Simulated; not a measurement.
# ZrTiSe3: one candidate of a structure search, part 2 of 2

Where does this trial cell of ZrTiSe3 go when cell and atoms are let free?

DFT PBE, scalar-relativistic, plane waves, PAW.

**4. Final relaxation**

The end of the coarse run is made exact in the group found at a tolerance of 0.06 Å and reduced to its primitive cell.

The input, input.yaml:

```yaml
crystal:
  lattice:
    - [5.1712501111, 0.0, 0.0]
    - [0.0, 5.1712501111, 0.0]
    - [0.0, 0.0, 5.1712501111]
  atoms:
    - { symbol: Zr, position: [0.0, 0.0, 0.0] }
    - { symbol: Ti, position: [0.5, 0.5, 0.5], spin: 2.23 }
    - { symbol: Se, position: [0.0, 0.0, 0.5] }
    - { symbol: Se, position: [0.5, 0.0, 0.0] }
    - { symbol: Se, position: [0.0, 0.5, 0.0] }
basis:
  ecutwfc: 420
kpoints:
  mp_grid: { grid: [8, 8, 8] }
hamiltonian:
  xc: pbe
scf:
  occupations: { method: gaussian, width: 0.1 }
output:
  forces: true
  stress: true
  eigenvalues: true
  populations: true
magnetization:
  spin_polarized: true
relax:
  adjacent_minimum: "off"
  f_tol: 0.01
  max_steps: 80
  cell: { stress_tol: 0.05 }
```

Command:

```bash
dft run input.yaml --threads 1 --pin off --max-ram 2560MiB --backend cpu --events-out ev --progress --plain --runs-dir out
```

The program printed (excerpt; [...] marks lines left out):

```text
Warning: where an SCF of this run starts from atoms to list the orders of its open shells, Ti (site 1, from 0) starts with 2.00 μB on its 3d shell, in the place of the 2.23 μB that the deck gives it: its open shells can hold no more by Hund's first rule. To start from spheres of the given [...]
Warning: RAYON_NUM_THREADS=1 ignored (pool sized by the plan → 1); use --threads N
[...]
Pseudopotentials: kind: paw
Pseudopotential: Zr, paw, valence charge 12, recommended cutoff 420 eV (normal), Zr.paw
Pseudopotential: Ti, paw, valence charge 12, recommended cutoff 420 eV (normal), Ti.paw
Pseudopotential: Se, paw, valence charge 16, recommended cutoff 420 eV (normal), Se.paw
Functional definition: PBE
[...]
Crystal: 5 atoms, lattice volume = 138.289 Å³
Basis set: ecut = 420 eV, 2721 PW (Γ), exchange–correlation on 72×72×72 points (8 copies of the dense FFT grid, shifted against one another)
Bands: 45, of which v1, the nominal top of the filled ones, is band 36 counted from 1 (35 counted from 0)
Symmetry: 48 space group operations
[...]
--- Relaxed structure (2 steps of the walk, 2 accepted, 1 SCFs on fresh bases) ---
  F+E_penalty+E_count = -23092.22409291 eV   max|allowed force component| = 2.054e-29 eV/Å   (the final SCF, on the basis selected at the relaxed cell)
  cell:  # Å, volume = 138.7457 Å³
    - [5.176941055353941, 1.504632769052528e-35, -4.81482486096809e-35]
    - [1.504632769052528e-35, 5.176941055353941, 0.0]
    - [-4.81482486096809e-35, 0.0, 5.176941055353941]
  atoms:
    - { symbol: Zr, position: [5.8677160952038125e-37, -3.2672510075566687e-37, -4.84935214479654e-38] }
    - { symbol: Ti, position: [0.49999999999999994, 0.49999999999999994, 0.49999999999999994] }
    - { symbol: Se, position: [1.0717068240000357e-36, -3.0247834003168416e-37, 0.49999999999999994] }
    - { symbol: Se, position: [0.49999999999999994, -2.7823157930770146e-37, -8.486366253393965e-38] }
    - { symbol: Se, position: [1.0474600632760527e-36, 0.49999999999999994, 1.2123380361991346e-38] }
--- Löwdin populations: 5 sites ---
  site symbol       q [e]    m [muB]
     0     Zr     11.4493     0.0544
     1     Ti     10.9615     2.2214
     2     Se     16.4701    -0.1082
     3     Se     16.4701    -0.1082
     4     Se     16.4701    -0.1082
  spilling = 0.002484 (of n_electrons = 72.000000)
```

Wall time 4.3 min (1 thread of Intel Xeon at 2.50GHz (Skylake/Cascade Lake), shared host); peak memory 0.69 GiB.

Relaxation path:

| step | energy from step 1 (eV/cell) | largest force component (eV/Å) | pressure (GPa) | volume (Å³) |
| --- | --- | --- | --- | --- |
| 1 | 0.0000 | 0.0000 | 0.15 | 138.29 |
| 2 | -0.0001 | 0.0000 | -0.05 | 138.75 |
| 3 | -0.0001 | 0.0000 | -0.05 | 138.75 |

Step 1 is the start. Step 3 repeats the geometry before it on a plane-wave basis chosen anew for that cell, so its energy need not be comparable with the rows above.

|  | before | after | change |
| --- | --- | --- | --- |
| a (Å) | 5.171 | 5.177 | +0.1 % |
| b (Å) | 5.171 | 5.177 | +0.1 % |
| c (Å) | 5.171 | 5.177 | +0.1 % |
| volume (Å³/atom) | 27.66 | 27.75 | +0.3 % |
| shortest distance (Å) | 2.586 | 2.588 | +0.1 % |
| space group (0.01 Å) | Pm-3m | Pm-3m | same |

The run keeps the 48 symmetry operations of the start, so it could not have lowered the symmetry.

Per atom:

```tsv
atom	moment in the atom's sphere (μB)	Löwdin electrons
Zr1	0.03	11.45
Ti2	2.05	10.96
Se3	-0.07	16.47
Se4	-0.07	16.47
Se5	-0.07	16.47
```

The Löwdin counts miss 0.18 of the 72 electrons, which the atomic orbitals do not span, so they are no charges.

**5. The same system, input altered**

The input, input.yaml:

```yaml
crystal:
  lattice:
    - [5.1769410554, 0.0, 0.0]
    - [0.0, 5.1769410554, 0.0]
    - [0.0, 0.0, 5.1769410554]
  atoms:
    - { symbol: Zr, position: [0.0, 0.0, 0.0] }
    - { symbol: Ti, position: [0.5, 0.5, 0.5], spin: 2.23 }
    - { symbol: Se, position: [0.0, 0.0, 0.5] }
    - { symbol: Se, position: [0.5, 0.0, 0.0] }
    - { symbol: Se, position: [0.0, 0.5, 0.0] }
basis:
  ecutwfc: 420
kpoints:
  mp_grid: { grid: [1, 1, 1] }
hamiltonian:
  xc: pbe
scf:
  occupations: { method: gaussian, width: 0.1 }
  max_iter: 80
output:
  forces: true
  eigenvalues: true
  stress: true
magnetization:
  spin_polarized: true
```

Command:

```bash
dft run input.yaml --threads 1 --pin off --max-ram 2560MiB --backend cpu --events-out ev --progress --plain --runs-dir out
```

The program printed (excerpt; [...] marks lines left out):

```text
Warning: where an SCF of this run starts from atoms to list the orders of its open shells, Ti (site 1, from 0) starts with 2.00 μB on its 3d shell, in the place of the 2.23 μB that the deck gives it: its open shells can hold no more by Hund's first rule. To start from spheres of the given [...]
Warning: RAYON_NUM_THREADS=1 ignored (pool sized by the plan → 1); use --threads N
[...]
[... 5 set-up lines as earlier in the session ...]
[...]
Crystal: 5 atoms, lattice volume = 138.746 Å³
Basis set: ecut = 420 eV, 2721 PW (Γ), exchange–correlation on 72×72×72 points (8 copies of the dense FFT grid, shifted against one another)
Bands: 45, of which v1, the nominal top of the filled ones, is band 36 counted from 1 (35 counted from 0)
[... 1 set-up line as earlier in the session ...]
[...]
SCF converged after 32 iterations
Magnetization: 8.0000 μB (40.0000 up, 32.0000 down)
Absolute magnetization: 8.0031 μB (∫|ρ↑−ρ↓|, with the PAW one-centre terms)
Spin contamination: 0.0051 ħ² per cell (⟨S²⟩ above its minimum at these occupations)
Per-site moments (μB) at R_I (Å): [(1.1618153157852107, 1.0677440926762503), (2.3664262989601865, 1.5100181770065078), (0.6510382793763012, 1.0677440926762503), (0.6510382793763005, 1.0677440926762503), (0.6510382793763001, 1.0677440926762503)]
Free energy (F): -23078.478296 eV
[...]
E sigma→0 (E₀):  -23078.478229 eV
Entropy (-TS):   -0.000134 eV (-0.027 meV/atom)
Fermi energy:    7.431034 eV
[...]
--- Forces (eV/Å), atoms counted from 1 ---
  atom   1  Zr     0.00000000    -0.00000000    -0.00000000
  atom   2  Ti     0.00000000    -0.00000000     0.00000000
  atom   3  Se     0.00000000    -0.00000000     0.00000000
  atom   4  Se     0.00000000     0.00000000     0.00000000
  atom   5  Se     0.00000000    -0.00000000    -0.00000000
[...]
--- Stress (GPa, compression-positive) ---
       12.222288       0.000000       0.000000
       -0.000000      12.222288       0.000000
        0.000000       0.000000      12.222288
  P = ⅓ Tr σ = 12.2223 GPa (122.223 kbar)
--- Band table (eV) ---
[...]
```

Wall time 9.3 s (1 thread of Intel Xeon at 2.50GHz (Skylake/Cascade Lake), shared host); peak memory 0.4 GiB.

**6. Checking the result**

The program finished normally, with warnings (given moment on shells, stability check not made). Its log warns: «where an SCF of this run starts from atoms to list the orders of its open shells, Ti (site 1, from 0) starts with 2.00 μB on its 3d shell ...»

The suspect setting: kpoints.mp_grid.grid is [1, 1, 1]. The zone is sampled at a single point, which suits only large cells or molecules.

The way back: set kpoints.mp_grid.grid to [8, 8, 8].

```tsv
run	ending	energy change	pressure (GPa)	gap (eV)	abs. moment (μB)	force (eV/Å)	cycles	time
step 4	converged	0	0.0	0.00	2.52	0.00	-	4.3 min
altered	converged	+2.75 eV/atom	12.2	0.51	8.00	0.00	32	9.3 s
```

Changing the k-point mesh moves the energy by +2.75 eV/atom, and the pressure goes from 0.0 to 12.2 GPa, a gap of 0.51 eV opens on the mesh and the absolute moment goes from 2.52 to 8.00 μB. The energy is not variational in the mesh, so the sign tells nothing. The moments differ too, so a change of magnetic state is mixed in. A gap read on a mesh depends on which points the mesh holds, and a coarse mesh shifts the density too.

**7. Summary of results**

What follows sums up all 2 parts. Changes of volume or cell count from the first structure of part 1.

| quantity | value |
| --- | --- |
| symmetry at the end (tolerance 0.05 Å) | space group Pm-3m (No. 221) |
| conventional cell | a = 5.177 Å, b = 5.177 Å, c = 5.177 Å, α = 90.00°, β = 90.00°, γ = 90.00° |
| volume | 27.75 Å³/atom |
| energy over the elements | -0.29 eV/atom |
| gap on the mesh | none (metal) |
| total moment | 1.97 μB/cell |

In words: The space group Pm-3m (No. 221) is kept, and the volume per atom grows by 47.8 % from the first guess. It lies below the elements, which doesn't yet make it stable: competing phases were not computed in this session. No finished test with a distortion of lower symmetry is shown, so the end may be a saddle point. Other magnetic orders were not searched.
